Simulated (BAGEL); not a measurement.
**BBrF2 (SMILES FB(F)Br) at HF/aug-cc-pVDZ (density fitting with cc-pvqz-jkfit)**

Aim: the energy change on altering one bond length of BBrF2 at HF/aug-cc-pVDZ (density fitting with cc-pvqz-jkfit), from 2 runs. 

The results are computed with BAGEL 1.2.2.

6 further runs of the same task are left out: 6 that didn't finish. Runs told in other sessions of the task aren't counted.

## 1. The system as given

The species is BBrF2 (4 atoms), meant as a singlet with charge 0. SMILES: `FB(F)Br`. The shape is that of a PBE0-D4/def2-TZVP optimisation.

Bond lengths: F1–B2 1.309 Å, B2–F3 1.309 Å, B2–Br4 1.903 Å. Angles: F1–B2–F3 119.2°, F1–B2–Br4 120.4°, F3–B2–Br4 120.4°.

## 2. The energy at HF/aug-cc-pVDZ (density fitting with cc-pvqz-jkfit)

Input file calc.json:

```json
{ "bagel" : [

{
  "title" : "molecule",
  "basis" : "aug-cc-pvdz.json",
  "df_basis" : "cc-pvqz-jkfit",
  "angstrom" : true,
  "geometry" : [
    { "atom" : "F", "xyz" : [   -0.215650,   -1.366490,   -0.109870 ] },
    { "atom" : "B", "xyz" : [   -0.127940,   -0.063330,   -0.022770 ] },
    { "atom" : "F", "xyz" : [   -1.212420,    0.659630,   -0.144250 ] },
    { "atom" : "Br", "xyz" : [    1.556010,    0.770190,    0.276890 ] }
  ]
},
{
  "title" : "hf"
},
{
  "title" : "print",
  "file" : "orbitals.molden",
  "orbitals" : true
}

]}
```

The basis set aug-cc-pVDZ is read from a file made from the Basis Set Exchange's data (not shown).

Command:

```bash
BAGEL_NUM_THREADS=1 BAGEL calc.json > calc.out
```

Output:

```text
* using 1 threads per process

  ===============================================================
  ===============================================================

  *** Geometry ***

  { "atom" : "F", "xyz" : [     -0.407519,     -2.582292,     -0.207624 ] },
  { "atom" : "B", "xyz" : [     -0.241772,     -0.119676,     -0.043029 ] },
  { "atom" : "F", "xyz" : [     -2.291142,      1.246520,     -0.272593 ] },
  { "atom" : "Br", "xyz" : [      2.940433,      1.455448,      0.523246 ] },

  Number of auxiliary basis functions:      536

  Since a DF basis is specified, we compute 2- and 3-index integrals:
    o Being stored without compression. Storage requirement is 0.047 GB

  Number of basis functions:      105
  Number of electrons      :       58

    * METHOD: MOLECULE                             0.29

  *** RHF ***

  === Nuclear Repulsion ===
   222.9949400537

      * DIIS with orbital gradients will be used.

  === RHF iteration (aug-cc-pvdz.json) ===
      0      -2795.83042202          0.01673851           0.09
      1      -2796.02408067          0.01205894           0.09
      2      -2796.13038188          0.00133388           0.09
      3      -2796.13171546          0.00039296           0.09
      4      -2796.13181675          0.00006958           0.08
      5      -2796.13182089          0.00001575           0.08
      6      -2796.13182121          0.00000537           0.09
      7      -2796.13182124          0.00000148           0.09
      8      -2796.13182124          0.00000066           0.09
      9      -2796.13182124          0.00000016           0.09
     10      -2796.13182124          0.00000005           0.09
     11      -2796.13182124          0.00000002           0.09
     12      -2796.13182124          0.00000001           0.09
    * SCF iteration converged.

    * Permanent dipole moment:
           (   -0.084959,    -0.042038,    -0.015111) a.u.

    * METHOD: HF                                   1.33

    * METHOD: PRINT                                0.01

  ===============================================================
```

It took 1.8 s on 1 thread of Intel Xeon 6975P-C (Granite Rapids), shared host; peak memory 0.17 GiB.

## 3. The distorted shape, same level

Input file job.json:

```json
{ "bagel" : [

{
  "title" : "molecule",
  "basis" : "aug-cc-pvdz.json",
  "df_basis" : "cc-pvqz-jkfit",
  "angstrom" : "true",
  "geometry" : [
    { "atom" : "F", "xyz" : [      -1.562769,      -2.033286,      -0.349591 ] },
    { "atom" : "B", "xyz" : [      -1.475059,      -0.730126,      -0.262491 ] },
    { "atom" : "F", "xyz" : [      -2.559539,      -0.007166,      -0.383971 ] },
    { "atom" : "Br", "xyz" : [       1.556010,       0.770190,       0.276890 ] }
  ]
},

{ "title" : "hf" },

{ "title" : "print", "file" : "orbitals.molden", "orbitals" : "true" }

]}
```

The basis set aug-cc-pVDZ is read from a file made from the Basis Set Exchange's data (not shown).

Command:

```bash
BAGEL_NUM_THREADS=1 BAGEL job.json > job.out
```

Output:

```text
* using 1 threads per process

  ===============================================================
  ===============================================================

  *** Geometry ***

  { "atom" : "F", "xyz" : [     -2.953205,     -3.842354,     -0.660631 ] },
  { "atom" : "B", "xyz" : [     -2.787458,     -1.379738,     -0.496036 ] },
  { "atom" : "F", "xyz" : [     -4.836828,     -0.013542,     -0.725600 ] },
  { "atom" : "Br", "xyz" : [      2.940433,      1.455448,      0.523246 ] },

  Number of auxiliary basis functions:      536

  Since a DF basis is specified, we compute 2- and 3-index integrals:
    o Being stored without compression. Storage requirement is 0.047 GB

  Number of basis functions:      105
  Number of electrons      :       58

    * METHOD: MOLECULE                             0.23

  *** RHF ***

  === Nuclear Repulsion ===
   161.0285575528

      * DIIS with orbital gradients will be used.

  === RHF iteration (aug-cc-pvdz.json) ===
      0      -2795.66293523          0.01613547           0.09
      1      -2795.82917274          0.01328963           0.09
      2      -2795.94865522          0.00139530           0.09
      3      -2795.95038822          0.00032863           0.09
      4      -2795.95049034          0.00009591           0.09
      5      -2795.95049809          0.00002906           0.09
      6      -2795.95049915          0.00001021           0.09
      7      -2795.95049927          0.00000192           0.09
      8      -2795.95049928          0.00000054           0.09
      9      -2795.95049928          0.00000016           0.09
     10      -2795.95049928          0.00000006           0.09
     11      -2795.95049928          0.00000002           0.09
     12      -2795.95049928          0.00000001           0.09
    * SCF iteration converged.

    * Permanent dipole moment:
           (    1.767667,     0.874972,     0.314563) a.u.

    * METHOD: HF                                   1.36

    * METHOD: PRINT                                0.01

  ===============================================================
```

It took 1.8 s on 1 thread of Intel Xeon 6975P-C (Granite Rapids), shared host; peak memory 0.17 GiB.

## 4. Summary of results

Level: HF/aug-cc-pVDZ (density fitting with cc-pvqz-jkfit).

| quantity | value |
| --- | --- |
| first shape: total energy | -2796.13182 Eh |
| first shape: dipole moment | 0.24 D |
| first shape: HOMO energy | -12.22 eV |
| first shape: LUMO energy | 1.27 eV |
| first shape: HOMO–LUMO gap | 13.48 eV |
| distorted shape: total energy | -2795.95050 Eh |
| distorted shape: dipole moment | 5.08 D |
| distorted shape: HOMO energy | -10.15 eV |
| distorted shape: LUMO energy | -2.55 eV |
| distorted shape: HOMO–LUMO gap | 7.60 eV |
| energy change with the B2–Br4 bond stretched from 1.903 to 3.425 Å | 4.934 eV |

What this shows: With the B2–Br4 bond stretched from 1.903 to 3.425 Å the energy rises by 4.93 eV (476 kJ/mol). The first shape isn't relaxed at this level, so the change isn't measured from a minimum. A restricted reference can't describe the breaking bond well at this length.
